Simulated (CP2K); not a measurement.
**BSiH3ClO (SMILES [SiH3]O[B]Cl): PM3**

What is the vertical ionisation energy of BSiH3ClO at PM3? 

The results are computed with CP2K 2026.2.

**1. Starting point**

BSiH3ClO has 7 atoms, charge 0, and is taken as a doublet. SMILES: `[SiH3]O[B]Cl`. The coordinates come from a PBE0-D4/def2-TZVP relaxation. This is one conformer, not always the lowest.

Bond lengths: Si1–O2 1.667 Å, O2–B3 1.324 Å, B3–Cl4 1.747 Å, Si1–H5 1.480 Å, Si1–H6 1.482 Å, Si1–H7 1.480 Å. Angles: Si1–O2–B3 133.9°, O2–B3–Cl4 123.5°, O2–Si1–H5 107.1°, O2–Si1–H6 109.9°, O2–Si1–H7 107.2°, H5–Si1–H6 110.9°, H5–Si1–H7 110.6°, H6–Si1–H7 110.9°.

**2. The energy at PM3**

molecule.inp reads:

```
&FORCE_EVAL
    METHOD QS
    &DFT
        CHARGE 0
        MULTIPLICITY 2
        UKS T
        &QS
            METHOD PM3
            EPS_DEFAULT 1.0E-10
            &SE
                &COULOMB
                    CUTOFF [angstrom] 50
                    RC_RANGE [angstrom] 0
                &END
                &EXCHANGE
                    CUTOFF [angstrom] 50
                    RC_RANGE [angstrom] 0
                &END
            &END
        &END
        ! isolated system
        &POISSON
            PERIODIC NONE
            POISSON_SOLVER ANALYTIC
        &END
        &SCF
            SCF_GUESS ATOMIC
            EPS_SCF 1.0E-06
            MAX_SCF 80
            ADDED_MOS 4
            &DIAGONALIZATION
                ALGORITHM STANDARD
            &END
            &MIXING
                METHOD DIRECT_P_MIXING
                ALPHA 0.4
            &END
        &END
        &PRINT
            &MOMENTS
                PERIODIC F
                REFERENCE COM
                MAX_MOMENT 1
            &END
            &MO ON
                ENERGIES T
                OCCUPATION_NUMBERS T
                NDIGITS 6
                &EACH
                    QS_SCF 0
                &END
                ADD_LAST NUMERIC
            &END
            &HIRSHFELD OFF
            &END
        &END
    &END
    &SUBSYS
        &CELL
            ABC [angstrom] 13.2 14.4 12.9
            PERIODIC NONE
        &END
        &COORD
            Si     6.017650     8.410500     6.596300
            O      6.635550     6.986700     5.987900
            B      7.846850     6.593000     5.624900
            Cl     8.195650     4.998300     5.002400
            H      5.389350     8.091900     7.897600
            H      7.106250     9.401700     6.762700
            H      5.004350     8.895500     5.633100
        &END
    &END
&END
&GLOBAL
    PROJECT_NAME molecule
    RUN_TYPE ENERGY
    PRINT_LEVEL MEDIUM
&END
```

Launch:

```bash
$ OMP_NUM_THREADS=1 cp2k.psmp -i molecule.inp > molecule.out 2>&1
```

Log:

```text
CP2K| version string:                                       CP2K version 2026.2
[...]
 GLOBAL| Method name                                                        CP2K
[...]
 GLOBAL| Run type                                                         ENERGY
[...]
                             - Atoms:                                          7
[...]
                             - Spherical basis functions:                     19
[...]
 Number of electrons:                                                         12
[...]
     1 P_Mix/Diag. 0.40E+00    0.0     0.47172914       -25.0066431393 -2.50E+01
[...]
    30 DIIS/Diag.  0.28E-06    0.0     0.00000080       -28.9857685710 -2.77E-12
  *** SCF run converged in    30 steps ***
  Core-core repulsion energy [eV]:                           1062.30881532449052
  Core Hamiltonian energy [eV]:                             -1226.23290865618378
  Two-electron integral energy [eV]:                        -1249.63756326045404
  Electronic energy [eV]:                                   -1851.05169028641080
  Total energy [eV]:                                         -788.74287496192017
  Atomic reference energy [eV]:                               784.85782476744771
  Heat of formation [kcal/mol]:                               -89.59139293727158
[...]
 SE_DIPOLE| Moment [Debye]          1.12438003      -3.85994757      -1.55477621
 SE_DIPOLE| Derivative [a.u.]       0.00000000       0.00000000       0.00000000
 ENERGY| Total FORCE_EVAL ( QS ) energy [hartree]            -28.985768570968172
[...]
```

Run time: 0.8 s. Hardware: 1 thread of Intel Xeon 6975P-C (Granite Rapids), shared host; peak memory 0.19 GiB.

**3. The singlet cation**

qs.inp reads:

```
&GLOBAL
 PROJECT_NAME qs
 RUN_TYPE ENERGY
 PRINT_LEVEL MEDIUM
&END
&FORCE_EVAL
 METHOD QUICKSTEP
 &DFT
  CHARGE 1
  &QS
   METHOD PM3
   EPS_DEFAULT 1.0E-10
   &SE
    &COULOMB
     CUTOFF [angstrom] 50
     RC_RANGE [angstrom] 0
    &END
    &EXCHANGE
     CUTOFF [angstrom] 50
     RC_RANGE [angstrom] 0
    &END
   &END
  &END
  &POISSON
   PERIODIC NONE
   POISSON_SOLVER ANALYTIC
  &END
  &SCF
   SCF_GUESS ATOMIC
   EPS_SCF 1.0E-06
   MAX_SCF 80
   ADDED_MOS 4
   &DIAGONALIZATION
    ALGORITHM STANDARD
   &END
   &MIXING
    METHOD DIRECT_P_MIXING
    ALPHA 0.4
   &END
  &END
  &PRINT
   &MOMENTS
    PERIODIC F
    REFERENCE COM
    MAX_MOMENT 1
   &END
   &MO ON
    ENERGIES T
    OCCUPATION_NUMBERS T
    NDIGITS 6
    &EACH
     QS_SCF 0
    &END
    ADD_LAST NUMERIC
   &END
   &HIRSHFELD OFF
   &END
  &END
 &END
 &SUBSYS
  &CELL
   ABC 13.2 14.4 12.9
   PERIODIC NONE
  &END
  &COORD
   Si     6.017650     8.410500     6.596300
   O      6.635550     6.986700     5.987900
   B      7.846850     6.593000     5.624900
   Cl     8.195650     4.998300     5.002400
   H      5.389350     8.091900     7.897600
   H      7.106250     9.401700     6.762700
   H      5.004350     8.895500     5.633100
  &END
 &END
&END
```

Launch:

```bash
$ OMP_NUM_THREADS=1 cp2k.psmp -i qs.inp > qs.out 2>&1
```

Log:

```text
CP2K| version string:                                       CP2K version 2026.2
[...]
 GLOBAL| Method name                                                        CP2K
[...]
 GLOBAL| Run type                                                         ENERGY
[...]
                             - Atoms:                                          7
[...]
                             - Spherical basis functions:                     19
[...]
 Number of electrons:                                                         22
[...]
     1 P_Mix/Diag. 0.40E+00    0.0     0.69925878       -24.5130006944 -2.45E+01
[...]
    20 DIIS/Diag.  0.23E-06    0.0     0.00000026       -28.6983930299 -2.05E-12
  *** SCF run converged in    20 steps ***
  Core-core repulsion energy [eV]:                           1062.30881532449052
  Core Hamiltonian energy [eV]:                             -1190.70076262258476
  Two-electron integral energy [eV]:                        -1305.06208300819276
  Electronic energy [eV]:                                   -1843.23180412668103
  Total energy [eV]:                                         -780.92298880219050
  Atomic reference energy [eV]:                               784.85782476744771
  Heat of formation [kcal/mol]:                                90.73948017676176
[...]
 SE_DIPOLE| Moment [Debye]         -1.98426916      -3.46027813      -0.83923102
 SE_DIPOLE| Derivative [a.u.]       0.00000000       0.00000000       0.00000000
 ENERGY| Total FORCE_EVAL ( QS ) energy [hartree]            -28.698393029872875
[...]
```

It took 0.76 s on 1 thread of Intel Xeon 6975P-C (Granite Rapids), shared host; peak memory 0.19 GiB.

**4. Outcome**

At PM3:

```
                                            quantity           value
                      doublet BSiH3ClO: total energy    -28.98577 Eh
                     doublet BSiH3ClO: dipole moment          4.31 D
doublet BSiH3ClO: HOMO energy (highest over α and β)        -8.46 eV
 doublet BSiH3ClO: LUMO energy (lowest over α and β)        -0.59 eV
                 doublet BSiH3ClO: heat of formation  -89.6 kcal/mol
                        singlet cation: total energy    -28.69839 Eh
                         singlet cation: HOMO energy       -15.24 eV
                         singlet cation: LUMO energy        -7.09 eV
                       singlet cation: HOMO–LUMO gap         8.15 eV
                   singlet cation: heat of formation   90.7 kcal/mol
  vertical ionisation energy (to the singlet cation)        7.820 eV
```

In words: The vertical ionisation energy comes to 7.82 eV (755 kJ/mol). Only the singlet of the ionised species was computed; a triplet could lie lower.
